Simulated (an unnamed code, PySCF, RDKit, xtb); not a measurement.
# Solving CuSiC+, step by step

Given the formula CuSiC+ (charge +1) and nothing else, which arrangement of the atoms is the most stable in the gas at 400 K, and what are its properties?

Plan: many cheap relaxations first (GFN2-xTB), then density-functional screening, relaxation at B3LYP-D3(BJ)/def2-SVP, vibrations and a final energy. The numbers are computed, not measured.

7 further runs of the same task are left out: 7 set aside as unsound or not needed.

### 1 Drawing up candidates

All bonding patterns within simple valence rules are listed by program: one Lewis structure each, at most two rings and one unusual centre or charged pair. O–O, O–halogen and N–halogen bonds and N–N–N chains are not drawn. That gives 3 candidates.

```
label             SMILES     spin
 c097      [C+]#[Si][Cu]  singlet
 c286  [C+]1=[Si+][Cu-]1  singlet
 c431      [Si+]#[C][Cu]  singlet
```

Candidates are built by distance geometry, with a force field where one applies, in up to four conformers (letters a to d). 2 starts with atoms placed at random are added, to find patterns that the rules miss.

### 2 Search with GFN2-xTB

All 5 starts are relaxed the same way. One of them, c286a (enumerated, embedded by distance geometry and UFF), in full:

The input, start.xyz:

```xyz
3
c286a
C     -1.379645    -0.486621    -0.755852
Cu    -0.267228     0.952433     0.458400
Si    -0.232835    -0.273122    -1.894761
```

Launch:

```bash
$ xtb start.xyz --gfn 2 --opt --chrg 1
```

The log of the run (excerpt; [...] marks lines left out):

```text
* xtb version 6.7.1
[...]
          :  # basis functions                  24          :
[...]
          :  # electrons                        18          :
[...]
          :  Hamiltonian                  GFN2-xTB          :
[...]
          :  net charge                          1          :
          :  unpaired electrons                  0          :
[...]
   *** convergence criteria satisfied after 15 iterations ***
[...]
   *** GEOMETRY OPTIMIZATION CONVERGED AFTER 12 ITERATIONS ***
[...]
   *** convergence criteria satisfied after 3 iterations ***
[...]
         ::                     SUMMARY                     ::
         :::::::::::::::::::::::::::::::::::::::::::::::::::::
         :: total energy              -7.122870652112 Eh    ::
         :: gradient norm              0.000109908918 Eh/a0 ::
         :: HOMO-LUMO gap              0.043635875940 eV    ::
         ::.................................................::
         :: SCC energy                -7.159461932576 Eh    ::
         :: -> isotropic ES            0.102091370029 Eh    ::
         :: -> anisotropic ES         -0.006678029350 Eh    ::
         :: -> anisotropic XC         -0.018764618940 Eh    ::
         :: -> dispersion             -0.001742058451 Eh    ::
         :: repulsion energy           0.036591280464 Eh    ::
         :: add. restraining           0.000000000000 Eh    ::
         :: total charge               1.000000000000 e     ::
         :::::::::::::::::::::::::::::::::::::::::::::::::::::
[...]
         9        1.3986           -0.5616307             -15.2827 (HOMO)
        10        0.6014           -0.5600271             -15.2391 (LUMO)
[...]
     #   Z          covCN         q      C6AA      α(0)
     1   6 C        1.752    -0.159    35.851     9.683
     2  29 Cu       0.867     0.572   141.885    27.230
     3  14 Si       0.886     0.587   212.776    31.698
[...]
     #   Z sym  total        # sym  WBO       # sym  WBO       # sym  WBO
 ---------------------------------------------------------------------------
     1   6 C    2.672 --     3 Si   1.716     2 Cu   0.956
     2  29 Cu   1.081 --     1 C    0.956     3 Si   0.124
     3  14 Si   1.840 --     1 C    1.716     2 Cu   0.124
 ---------------------------------------------------------------------------
[...]
molecular dipole:
                 x           y           z       tot (Debye)
 q only:       -0.831       0.332      -1.459
   full:       -0.622       0.707      -1.033       3.553
molecular quadrupole (traceless):
[...]
          | TOTAL ENERGY               -7.122870652112 Eh   |
          | GRADIENT NORM               0.000109908918 Eh/α |
          | HOMO-LUMO GAP               0.043635875940 eV   |
           -------------------------------------------------
[...]
```

### 3 Distinct minima at GFN2-xTB

5 of the 5 relaxations converged; 3 ended on a minimum already found. 2 distinct structures remain:

```
label             start   SMILES after     spin  energy (kcal/mol)           note
c097a             drawn  [C+]#[Si][Cu]  singlet                0.0               
c286a  drawn and random  [Si+]#[C][Cu]  singlet                1.0  bonds changed
```

### 4 Single points on the low minima

A choice of the minima (the low ones first, few conformers of a pattern, up to a cap) and the lowest that fell apart get a single point at r2SCAN-D4/def2-SVP on the tight-binding geometry, and one at HF/STO-3G for comparison. The lowest singlets are also tried as triplets at the same geometry (label ending in t). The first, c097a:

The input, input.yaml:

```yaml
crystal:
  periodic: [false, false, false]
  atoms:
    - {symbol: C, position_ang: [-1.119612, -1.089168, -2.211075]}
    - {symbol: Cu, position_ang: [-0.052969, 1.349685, 0.839290]}
    - {symbol: Si, position_ang: [-0.637150, -0.021762, -0.875922]}
basis:
  gaussian: {orbitals: def2-SVP}
total_charge: 1
hamiltonian: {xc: {name: r2SCAN}, dispersion: d4}
scf: {lower_state_search: off}
```

Launch:

```bash
$ dft run input.yaml --threads 1 --pin off --max-ram 2610MiB --events-out events.jsonl --progress --plain --runs-dir runs
```

The log of the run:

```text
Warning: RAYON_NUM_THREADS=1 ignored (pool sized by the plan → 1); use --threads N
Functional definition: r2SCAN
  name "r2SCAN"
  parameter k0 = 0.174
  parameter k1 = 0.065
  parameter a1 = 4.9479
  exchange = r2scan_x(k0 = k0, k1 = k1, a1 = a1)
  correlation = r2scan_c
these checks for a lower state are left out or cut short: stability, starts, cluster_reference, orbital_swaps, neighbouring_geometries, increment
738 factors; their error is unknown
mean field evaluation 1: about -53510.0502 eV, gradient 1.0e2 eV
mean field evaluation 2: about -52559.0405 eV, gradient 3.6e2 eV
mean field evaluation 4: about -53433.9726 eV, gradient 1.6e2 eV
mean field evaluation 8: about -53528.9689 eV, gradient 8.3e-3 eV
mean field -53528.91688331 eV, -1967.1514122585 hartree, gradient 2.9e-6 eV, S^2 0.000000; 0 other end points of the search recorded, 0 dependent functions left out
reference -53528.91691897 eV, -1967.1514135692 hartree; 24, 24 occupied and 39, 39 virtual orbitals, 738 factors
Total energy: -53528.93090317 eV, -1967.1519274789 hartree
Checks for a lower state left out: stability, starts, cluster_reference, orbital_swaps, neighbouring_geometries, increment
```

It took 9.9 s on 1 thread of AMD EPYC (Zen 3), shared host.

Relative energies in kcal/mol, each column from its lowest structure that stays in one piece:

```
 label         SMILES     spin  GFN2-xTB  HF/STO-3G  r2SCAN-D4/def2-SVP
c286at  [Si+]#[C][Cu]  triplet         –          –                 0.0
 c286a  [Si+]#[C][Cu]  singlet       1.0        0.0                25.4
c097at  [C+]#[Si][Cu]  triplet         –          –                42.9
 c097a  [C+]#[Si][Cu]  singlet       0.0          –                70.8
```

### 5 Refinement at B3LYP-D3(BJ)/def2-SVP

3 candidates are relaxed at B3LYP-D3(BJ)/def2-SVP (chosen among the lowest in one piece, with other spins of them). The first, c286at:

The input, input.yaml:

```yaml
crystal:
  periodic: [false, false, false]
  atoms:
    - symbol: C
      position_ang: [-0.878600, -0.103909, -0.708623]
    - symbol: Cu
      position_ang: [-0.541298, 0.960930, 0.842621]
    - symbol: Si
      position_ang: [-0.459810, -0.664331, -2.326211]
basis:
  gaussian: {orbitals: def2-SVP}
relax: {f_tol: 0.003}
total_charge: 1
hamiltonian: {xc: {name: B3LYP}, dispersion: d3bj}
magnetization: {spin_polarized: true, initial_magnetization: 2}
```

Launch:

```bash
$ dft run input.yaml --threads 1 --pin off --max-ram 2610MiB --events-out events.jsonl --progress --plain --runs-dir runs
```

The log of the run (excerpt; [...] marks lines left out):

```text
Warning: RAYON_NUM_THREADS=1 ignored (pool sized by the plan → 1); use --threads N
[...]
Functional definition: B3LYP
  name "B3LYP"
[...]
711 factors; integrals over basis functions are off by at most 5.4e-4 eV
[...]
mean field -53535.52463653 eV, -1967.3942427107 hartree, gradient 3.8e-5 eV, S^2 2.015130; 3 other end points of the search recorded, 0 dependent functions left out
[...]
reference -53535.52488405 eV, -1967.3942518069 hartree; 25, 23 occupied and 38, 40 virtual orbitals, 711 factors
relax step   1: F+E_penalty+E_count = -53535.67815157 eV  Δ(F+E_penalty+E_count) = +0.000e0 eV  max|allowed force component| = 1.309e0 eV/Å  Δτ_max = 0.0000 Å  (65 SCF iters, accepted)
[...]
relax step   6: F+E_penalty+E_count = -53535.79681785 eV  Δ(F+E_penalty+E_count) = +1.108e-6 eV  max|allowed force component| = 6.148e-3 eV/Å  Δτ_max = 0.0006 Å  (29 SCF iters, rejected (line search))
[...]
relax step   7: F+E_penalty+E_count = -53535.79681981 eV  Δ(F+E_penalty+E_count) = -8.498e-7 eV  max|allowed force component| = 3.441e-4 eV/Å  Δτ_max = 0.0003 Å  (28 SCF iters, accepted)
711 factors; integrals over basis functions are off by at most 4.5e-4 eV
[...]
mean field -53535.64567045 eV, -1967.3986906250 hartree, gradient 1.8e-5 eV, S^2 2.009090; 5 other end points of the search recorded, 0 dependent functions left out
[...]
reference -53535.64592488 eV, -1967.3986999752 hartree; 25, 23 occupied and 38, 40 virtual orbitals, 711 factors
Total energy: -53535.79707424 eV, -1967.4042546119 hartree
Atom 0 at    -0.626559     0.058058    -0.742370 Å, force     0.000344     0.000118    -0.000240 eV/Å
Atom 1 at    -0.667680     0.897029     0.892136 Å, force    -0.000174     0.000036     0.000303 eV/Å
Atom 2 at    -0.585469    -0.762397    -2.341979 Å, force    -0.000170    -0.000155    -0.000063 eV/Å
Dipole moment:     0.004259    -0.083358    -0.162633 e Å
```

Wall time 2 min (1 thread of AMD EPYC (Zen 3), shared host).

Energy change by step (eV): 0.0000, -0.0457, -0.1004, -0.1177, -0.1187, -0.1187, -0.1187.

After the run. Bond lengths: C1–Cu2 1.838 Å, C1–Si3 1.798 Å. Angles: Cu2–C1–Si3 180.0°.

### 6 After refinement

```
 label     spin  r2SCAN-D4/def2-SVP (kcal/mol)  B3LYP-D3(BJ)/def2-SVP, relaxed (kcal/mol)   time                    note
c286at  triplet                            0.0                                        0.0  2 min                        
c097at  triplet                           42.9                                        0.0  5 min  same minimum as c286at
 c286a  singlet                           25.4                                       21.9   43 s
```

c286at: Bond lengths: C1–Cu2 1.838 Å, C1–Si3 1.798 Å. Angles: Cu2–C1–Si3 180.0°.

c097at: Bond lengths: C1–Cu2 1.838 Å, C1–Si3 1.798 Å. Angles: Cu2–C1–Si3 180.0°.

c286a: Bond lengths: C1–Cu2 1.820 Å, C1–Si3 1.811 Å. Angles: Cu2–C1–Si3 180.0°.

### 7 Are they minima? Harmonic frequencies

The lowest few in one piece go on as finalists. Harmonic vibrations at B3LYP-D3(BJ)/def2-SVP test each finalist and give the zero-point energy and the thermal terms. The first, c286at:

The input, input.yaml:

```yaml
basis:
  gaussian:
    orbitals: def2-SVP
crystal:
  periodic: [false, false, false]
  atoms:
    - {symbol: C, position_ang: [0.000000, 0.000000, -0.013164]}
    - {symbol: Cu, position_ang: [0.000000, 0.000000, 1.824545]}
    - {symbol: Si, position_ang: [0.000000, 0.000000, -1.811381]}
total_charge: 1
magnetization:
  spin_polarized: true
  initial_magnetization: 2
hamiltonian:
  xc: {name: B3LYP}
  dispersion: d3bj
scf:
  lower_state_search: off
phonons: {}
```

Launch:

```bash
$ dft run input.yaml --threads 1 --pin off --max-ram 2610MiB --events-out events.jsonl --progress --plain --runs-dir runs
```

The log of the run (excerpt; [...] marks lines left out):

```text
Warning: RAYON_NUM_THREADS=1 ignored (pool sized by the plan → 1); use --threads N
[... 2 set-up lines as earlier in the session ...]
[...]
711 factors; integrals over basis functions are off by at most 4.8e-4 eV
[...]
mean field -53535.64566843 eV, -1967.3986905508 hartree, gradient 2.5e-6 eV, S^2 2.009090; 0 other end points of the search recorded, 0 dependent functions left out
[...]
reference -53535.64592286 eV, -1967.3986999011 hartree; 25, 23 occupied and 38, 40 virtual orbitals, 711 factors
[...]
711 factors; integrals over basis functions are off by at most 4.8e-4 eV
[...]
mean field -53535.64566595 eV, -1967.3986904596 hartree, gradient 2.9e-6 eV, S^2 2.009091; 0 other end points of the search recorded, 0 dependent functions left out
[...]
reference -53535.64592038 eV, -1967.3986998098 hartree; 25, 23 occupied and 38, 40 virtual orbitals, 711 factors
[...]
reference -53535.64576269 eV, -1967.3986940147 hartree; 25, 23 occupied and 38, 40 virtual orbitals, 711 factors
[...]
711 factors; integrals over basis functions are off by at most 4.8e-4 eV
mean field -53535.64567372 eV, -1967.3986907451 hartree, gradient 1.1e-6 eV, S^2 2.009104; 0 other end points of the search recorded, 0 dependent functions left out
[...]
reference -53535.64592814 eV, -1967.3987000950 hartree; 25, 23 occupied and 38, 40 virtual orbitals, 711 factors
Total energy: -53535.79707224 eV, -1967.4042545381 hartree
Atom 0 at     0.000000     0.000000    -0.013164 Å, force     0.000000     0.000000    -0.000163 eV/Å
Atom 1 at     0.000000     0.000000     1.824545 Å, force    -0.000000    -0.000000     0.000289 eV/Å
Atom 2 at     0.000000     0.000000    -1.811381 Å, force    -0.000000    -0.000000    -0.000126 eV/Å
Dipole moment:     0.000000    -0.000000    -0.182800 e Å
Vibrations: 144.21 144.21 342.69 1028.83 cm⁻¹, zero-point energy 0.102904 eV
Checks for a lower state left out: stability, starts, cluster_reference, orbital_swaps, neighbouring_geometries, increment
```

Wall time 1.9 min (1 thread of AMD EPYC (Zen 3), shared host).

### 8 Thermal terms of the finalists

At 400 K and 1 atm, ideal gas, rigid rotor and harmonic oscillator:

```
 label         SMILES     spin  point group  lowest mode (cm⁻¹)  zero-point (kcal/mol)  G − E (kcal/mol)
c286at  [Si+]#[C][Cu]  triplet          C∞v                 144                    2.4             -21.4
 c286a  [Si+]#[C][Cu]  singlet          C∞v                 149                    2.4             -20.4
```

### 9 Energies at the top level

Each finalist gets a single point at CCSD(T)/def2-TZVPP.

c286at, CCSD(T)/def2-TZVPP:

The input, input.yaml:

```yaml
crystal:
  periodic: [false, false, false]
  atoms:
    - {symbol: C, position_ang: [0.000000, 0.000000, -0.013164]}
    - {symbol: Cu, position_ang: [0.000000, 0.000000, 1.824545]}
    - {symbol: Si, position_ang: [0.000000, 0.000000, -1.811381]}
basis:
  gaussian:
    orbitals: def2-TZVPP
total_charge: 1
magnetization:
  spin_polarized: true
  initial_magnetization: 2
correlation:
  method: ccsd_t
  frozen_orbitals: {Si: 5, C: 1, Cu: 5}
scf:
  omitted_lower_state_checks: [cluster_reference]
```

Launch:

```bash
$ dft run input.yaml --threads 1 --pin off --max-ram 2610MiB --events-out events.jsonl --progress --plain --runs-dir runs
```

The log of the run (excerpt; [...] marks lines left out):

```text
Warning: RAYON_NUM_THREADS=1 ignored (pool sized by the plan → 1); use --threads N
Functional definition: HF
  name "HF"
[...]
909 factors; integrals over basis functions are off by at most 1.4e-3 eV
[...]
mean field -53481.09203315 eV, -1965.3938814319 hartree, gradient 3.1e-6 eV, S^2 2.018334; 16 other end points of the search recorded, 0 dependent functions left out
11 core orbitals not correlated, not the lowest: weight in the atoms' cores, before any rotation towards them, 1.000 or more for the frozen orbitals, at most 0.000 for the correlated occupied ones
reference -53481.09203315 eV, -1965.3938814319 hartree; 14, 12 occupied and 112, 114 virtual orbitals, 909 factors
second order -27.89814942 eV of doubles, -0.00000000 eV of singles
cycle   1  -23.43258619 eV  change     4.5e0 eV  update   2.5e-1
[...]
cycle  18  -25.52191098 eV  change   -3.0e-5 eV  update   1.2e-5
perturbative correction -0.90770840 eV, -0.0333576686 hartree
Total energy: -53507.52165253 eV, -1966.3651520298 hartree
Checks for a lower state left out: cluster_reference
```

Wall time 6.9 min (1 thread of AMD EPYC (Zen 3), shared host); peak memory 1.2 GiB.

### 10 c286a at CCSD(T)/def2-TZVPP

The input, input.yaml:

```yaml
crystal:
  periodic: [false, false, false]
  atoms:
    - {symbol: C, position_ang: [0.000000, 0.000000, -0.003095]}
    - {symbol: Cu, position_ang: [0.000000, 0.000000, 1.817108]}
    - {symbol: Si, position_ang: [0.000000, 0.000000, -1.814013]}
basis:
  gaussian:
    orbitals: def2-TZVPP
total_charge: 1
correlation:
  method: ccsd_t
  frozen_orbitals: {Si: 5, C: 1, Cu: 5}
```

Launch:

```bash
$ dft run input.yaml --threads 1 --pin off --max-ram 2610MiB --events-out events.jsonl --progress --plain --runs-dir runs
```

The log of the run (excerpt; [...] marks lines left out):

```text
Warning: RAYON_NUM_THREADS=1 ignored (pool sized by the plan → 1); use --threads N
[... 2 set-up lines as earlier in the session ...]
[...]
909 factors; integrals over basis functions are off by at most 1.4e-3 eV
[...]
mean field -53479.45166967 eV, -1965.3335991860 hartree, gradient 6.2e-7 eV, S^2 0.000000; 11 other end points of the search recorded, 0 dependent functions left out; unrestricted orbitals would lower it
[...]
determinant -53479.45166967 eV, -1965.3335991860 hartree, with singles and doubles -53505.67700752 eV, -1966.2973625759 hartree
determinant -53476.07571751 eV, -1965.2095352325 hartree, with singles and doubles -53503.58595498 eV, -1966.2205178125 hartree
determinant -53469.41885977 eV, -1964.9649002227 hartree, with singles and doubles -53495.72298182 eV, -1965.9315588784 hartree
unrestricted determinant -53480.59205439 eV, -1965.3755075515 hartree, S^2 1.0135
11 core orbitals not correlated, not the lowest: weight in the atoms' cores, before any rotation towards them, 1.000 or more for the frozen orbitals, at most 0.000 for the correlated occupied ones
reference -53479.45166967 eV, -1965.3335991860 hartree; 13, 13 occupied and 113, 113 virtual orbitals, 909 factors
second order -28.54281459 eV of doubles, -0.00000000 eV of singles
cycle   1  -26.15486712 eV  change    -2.1e0 eV  update   3.7e-2
[...]
cycle  15  -26.21280090 eV  change   -4.7e-6 eV  update   2.0e-5
perturbative correction -1.02124099 eV, -0.0375299142 hartree
Total energy: -53506.68571156 eV, -1966.3344317658 hartree
```

It took 2.2 min on 1 thread of AMD EPYC (Zen 3), shared host; peak memory 0.57 GiB.

For c286a the log finds that unrestricted Hartree-Fock orbitals lie lower, a sign to watch the closed-shell reference there.

### 11 Putting it together

Energies in kcal/mol from c286at; G adds the thermal terms to the CCSD(T)/def2-TZVPP energy. The columns left of the relaxed level are at the tight-binding geometries.

```
 label         SMILES     spin  r2SCAN-D4/def2-SVP  B3LYP-D3(BJ)/def2-SVP  HF/def2-TZVPP  MP2/def2-TZVPP  CCSD(T)/def2-TZVPP     G  share at equilibrium     T1
c286at  [Si+]#[C][Cu]  triplet                 0.0                    0.0            0.0             0.0                 0.0   0.0               100.0 %  0.032
 c286a  [Si+]#[C][Cu]  singlet                25.4                   21.9           37.8            23.0                19.3  20.2               < 0.1 %  0.037
```

Lowest found: c286at, `[Si+]#[C][Cu]`, a triplet of point group C∞v. Bond lengths: C1–Cu2 1.838 Å, C1–Si3 1.798 Å. Angles: Cu2–C1–Si3 180.0°.

```xyz
3

C     0.0000    0.0000   -0.0132
Cu    0.0000    0.0000    1.8245
Si    0.0000    0.0000   -1.8114
```

### 12 Density, orbitals and dipole (PBE0/def2-TZVPD)

The input, input.yaml:

```yaml
crystal:
  periodic: [false, false, false]
  atoms:
    - symbol: C
      position_ang: [0.000000, 0.000000, -0.013164]
    - symbol: Cu
      position_ang: [0.000000, 0.000000, 1.824545]
    - symbol: Si
      position_ang: [0.000000, 0.000000, -1.811381]
basis:
  gaussian: {orbitals: def2-TZVPD}
total_charge: 1
magnetization: {spin_polarized: true, initial_magnetization: 2}
hamiltonian: {xc: {name: PBE0}}
output: {forces: true, orbitals: {seedname: orbitals}}
```

Launch:

```bash
$ dft run input.yaml --threads 1 --pin off --max-ram 2610MiB --events-out events.jsonl --progress --plain --runs-dir runs
```

The log of the run (excerpt; [...] marks lines left out):

```text
Warning: RAYON_NUM_THREADS=1 ignored (pool sized by the plan → 1); use --threads N
Functional definition: PBE0
  name "PBE0"
[...]
1018 factors; their error is unknown
[...]
mean field -53532.96877203 eV, -1967.3003164224 hartree, gradient 1.4e-5 eV, S^2 2.011314; 3 other end points of the search recorded, 0 dependent functions left out
[...]
reference -53532.96880471 eV, -1967.3003176238 hartree; 25, 23 occupied and 103, 105 virtual orbitals, 1018 factors
Total energy: -53532.96880471 eV, -1967.3003176238 hartree
Atom 0 at     0.000000     0.000000    -0.013164 Å, force    -0.000000    -0.000000    -0.299750 eV/Å
Atom 1 at     0.000000     0.000000     1.824545 Å, force     0.000000     0.000000    -0.017279 eV/Å
Atom 2 at     0.000000     0.000000    -1.811381 Å, force    -0.000000     0.000000     0.317029 eV/Å
Dipole moment:    -0.000000    -0.000000    -0.258580 e Å
```

Run time: 58 s. Hardware: 1 thread of AMD EPYC (Zen 3), shared host.

(Part 1 of 2 ends here.)
